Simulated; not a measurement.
# Si3C: one candidate of a structure search, part 2 of 4

Aim: relax a trial structure of Si3C and see where it ends.

DFT PBE, scalar-relativistic, plane waves, PAW.

**5. Another rough relaxation**

The end of the coarse run is made exact in the group found at a tolerance of 0.06 Å and reduced to its primitive cell.

input.yaml

```yaml
crystal:
  lattice:
    - [2.651710061, 0.0, 0.0]
    - [0.0, 2.651710061, 0.0]
    - [0.0, 0.0, 7.0824827624]
  atoms:
    - { symbol: Si, position: [0.0, 0.0, 0.6687044358] }
    - { symbol: Si, position: [0.5, 0.5, 0.0] }
    - { symbol: Si, position: [0.0, 0.0, 0.3312955642] }
    - { symbol: C, position: [0.5, 0.5, 0.5] }
basis:
  ecutwfc: 420
kpoints:
  mp_grid: { grid: [6, 6, 4] }
hamiltonian:
  xc: pbe
scf:
  occupations: { method: gaussian, width: 0.1 }
  lower_state_search: "off"
output:
  forces: true
  stress: true
  eigenvalues: true
relax:
  adjacent_minimum: "off"
  f_tol: 0.04
  max_steps: 70
  cell: { stress_tol: 0.4 }
```

Command:

```
$ dft run input.yaml --threads 1 --pin off --max-ram 2560MiB --backend cpu --events-out ev --progress --plain --runs-dir out
```

The log of the run, cut to the lines that bear on the results:

```text
[...]
relax step   4: F+E_penalty+E_count = -2153.95074196 eV  Δ(F+E_penalty+E_count) = -1.010e-4 eV  max|allowed force component| = 4.053e-3 eV/Å  Δτ_max = 0.0000 Å  P = +0.035 GPa  Ω = 49.952 Å³  stress off target by 5.81e-2 GPa  SCF on the basis re-selected at this cell (its energy is not [...]
SCF converged after 7 iterations
Free energy (F): -2153.950742 eV
[...]
E sigma→0 (E₀):  -2153.947417 eV
[...]
    - [-6.94049842561716e-35, 2.651174516599877, -2.3597694647098345e-33]
    - [-2.2708384469121227e-33, -6.302735281225483e-33, 7.10681340628792]
  atoms:
    - { symbol: Si, position: [1.301235436097593e-33, -1.0639121084412876e-34, 0.6681905944552629] }
    - { symbol: Si, position: [0.5, 0.5, -1.5308221832058617e-20] }
    - { symbol: Si, position: [1.2104482695106031e-33, -1.0639121084412893e-34, 0.33180940554473737] }
    - { symbol: C, position: [0.5, 0.5, 0.5000000000000001] }
```

Wall time 6 s (1 thread of Intel Xeon at 2.70GHz, shared host); peak memory 0.34 GiB.

**6. Spin check on a coarse mesh**

input.yaml

```yaml
crystal:
  lattice:
    - [2.6511745166, 0.0, 0.0]
    - [0.0, 2.6511745166, 0.0]
    - [0.0, 0.0, 7.1068134063]
  atoms:
    - { symbol: Si, position: [0.0, 0.0, 0.6681905945] }
    - { symbol: Si, position: [0.5, 0.5, 0.0] }
    - { symbol: Si, position: [0.0, 0.0, 0.3318094055] }
    - { symbol: C, position: [0.5, 0.5, 0.5], spin: 1.0 }
basis:
  ecutwfc: 420
kpoints:
  mp_grid: { grid: [6, 6, 4] }
hamiltonian:
  xc: pbe
scf:
  occupations: { method: gaussian, width: 0.1 }
  lower_state_search: "off"
output:
  forces: true
  stress: true
  eigenvalues: true
  populations: true
magnetization:
  spin_polarized: true
```

Command:

```
$ dft run input.yaml --threads 1 --pin off --max-ram 2560MiB --backend cpu --events-out ev --progress --plain --runs-dir out
```

The log of the run, cut to the lines that bear on the results:

```text
[...]
SCF converged after 18 iterations
Magnetization: 0.0000 μB (8.0000 up, 8.0000 down)
Absolute magnetization: 0.0000 μB (∫|ρ↑−ρ↓|, with the PAW one-centre terms)
Spin contamination: 0.0000 ħ² per cell (⟨S²⟩ above its minimum at these occupations)
[...]
  P = ⅓ Tr σ = 0.0353 GPa (0.353 kbar)
--- Band table (eV; the first three rows and the last of 60) ---
  k-point 0 ↑: bands = ["-6.2023", "-1.0936", "-0.9686", "6.5689", "6.8062", "9.6397", "9.6397", "13.5323", "15.7917", "15.8898", "17.3270", "17.3270", "17.9909"]
[...]
--- Löwdin populations: 4 sites ---
  site symbol       q [e]    m [muB]
     0     Si      3.5300    -0.0000
     1     Si      3.9364     0.0000
     2     Si      3.5300    -0.0000
     3      C      4.6903     0.0000
  spilling = 0.019588 (of n_electrons = 16.000000)
```

It took 4.9 s on 1 thread of Intel Xeon at 2.70GHz, shared host; peak memory 0.34 GiB.

Per atom:

```csv
atom,Löwdin electrons
Si1,3.53
Si2,3.94
Si3,3.53
C4,4.69
```

The Löwdin counts miss 0.31 of the 16 electrons, which the atomic orbitals do not span, so they are no charges.

The same cell is solved with trial moments on C. The largest site moment that stays is 0.00 μB and the cell's total 0.00 μB. The workflow keeps spin only above 0.25 μB on a site, so the next run goes without spin.

(Part 2 of 4 ends here.)
